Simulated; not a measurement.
# TiCuS2: the cost of one run

Method: DFT LDA+U (U_eff = 1 eV on Ti d), plane waves, PAW.

### Step 1. The system as given

It takes space group R-3m (No. 166, trigonal). The conventional cell has a = 3.621 Å, b = 3.621 Å, c = 19.716 Å, α = 90.00°, β = 90.00°, γ = 120.00°. Around Cu (site symmetry -3m) lie 6 S at 2.87 Å. Ti (site symmetry -3m) has 6 S at 2.47 Å in its first shell of neighbours. S (site symmetry 3m) is surrounded by 3 Ti at 2.47 Å and 3 Cu at 2.87 Å.

As a file:

```xyz
8
Lattice="1.8103 1.0452 6.5721 -1.8103 1.0452 6.5721 0.0000 -4.1807 13.1443" Properties=species:S:1:pos:R:3 pbc="T T T"
Cu    0.0000    0.0000    9.8582
Ti    0.0000    0.0000    0.0000
S     0.0000    0.0000    5.2584
S     0.0000    0.0000   14.4580
Cu    0.0000   -2.0904   16.4303
Ti    0.0000   -2.0904    6.5721
S     0.0000   -2.0904   11.8305
S     0.0000   -2.0904   21.0302
```

Magnetic order typed: antiferromagnetic, doubled cell 0 0 1/2.

An earlier series on this cell reached its lowest free state from «from atoms, default search», perhaps among other starts.

### Step 2. Random orbitals: single harmonics, second filling

Contents of input.yaml:

```yaml
crystal:
  lattice:
    - [1.81031522, 1.04518598, 6.57213507]
    - [-1.81031522, 1.04518598, 6.57213507]
    - [0.0, -4.18074392, 13.14427014]
  atoms:
    - { symbol: Cu, position: [0.5, 0.5, 0.25] }
    - { symbol: Ti, position: [0.0, 0.0, 0.0], spin: 1.0 }
    - { symbol: S, position: [0.2667, 0.2667, 0.13335] }
    - { symbol: S, position: [0.7333, 0.7333, 0.36665] }
    - { symbol: Cu, position: [0.5, 0.5, 0.75] }
    - { symbol: Ti, position: [0.0, 0.0, 0.5], spin: -1.0 }
    - { symbol: S, position: [0.2667, 0.2667, 0.63335] }
    - { symbol: S, position: [0.7333, 0.7333, 0.86665] }
basis:
  ecutwfc: 420
  ecutrho_ratio: 4
kpoints:
  mp_grid: { grid: [6, 6, 3] }
hamiltonian:
  xc: lda
  hubbard:
    sites:
      - { site: 1, l: d, u_eff: 1.0, starting_ns: [{ spin: up, occupation_matrix: s1up }, { spin: down, occupation_matrix: s1down }] }
      - { site: 5, l: d, u_eff: 1.0, starting_ns: [{ spin: up, occupation_matrix: s5up }, { spin: down, occupation_matrix: s5down }] }
    occupation_matrices:
      s1up:
        matrix:
          - [0.02, 0.0, 0.0, 0.0, 0.0]
          - [0.0, 0.02, 0.0, 0.0, 0.0]
          - [0.0, 0.0, 0.97, 0.0, 0.0]
          - [0.0, 0.0, 0.0, 0.02, 0.0]
          - [0.0, 0.0, 0.0, 0.0, 0.02]
      s1down:
        matrix:
          - [0.02, 0.0, 0.0, 0.0, 0.0]
          - [0.0, 0.02, 0.0, 0.0, 0.0]
          - [0.0, 0.0, 0.02, 0.0, 0.0]
          - [0.0, 0.0, 0.0, 0.02, 0.0]
          - [0.0, 0.0, 0.0, 0.0, 0.02]
      s5up:
        matrix:
          - [0.02, 0.0, 0.0, 0.0, 0.0]
          - [0.0, 0.02, 0.0, 0.0, 0.0]
          - [0.0, 0.0, 0.02, 0.0, 0.0]
          - [0.0, 0.0, 0.0, 0.02, 0.0]
          - [0.0, 0.0, 0.0, 0.0, 0.02]
      s5down:
        matrix:
          - [0.02, 0.0, 0.0, 0.0, 0.0]
          - [0.0, 0.02, 0.0, 0.0, 0.0]
          - [0.0, 0.0, 0.97, 0.0, 0.0]
          - [0.0, 0.0, 0.0, 0.02, 0.0]
          - [0.0, 0.0, 0.0, 0.0, 0.02]
    ns_hold: { iters: 5 }
scf:
  occupations: { method: gaussian, width: 0.05 }
  lower_state_search: "off"
  max_iter: 150
output:
  forces: true
  stress: true
  eigenvalues: true
  populations: true
  hubbard: { sites: [{ site: 1, l: d }, { site: 5, l: d }] }
magnetization:
  spin_polarized: true
```

The typed matrices put 0.97 on the chosen orbitals and 0.02 on the others, and are held for 5 cycles.

Command:

```console
$ dft run input.yaml --threads 4 --pin off --max-ram 6144MiB --backend cpu --events-out ev --progress --plain --runs-dir out
```

Q: Estimate wall time and peak memory on 4 threads of Arm Neoverse V2, shared host.

About 13 s, with a peak of 0.97 GiB.
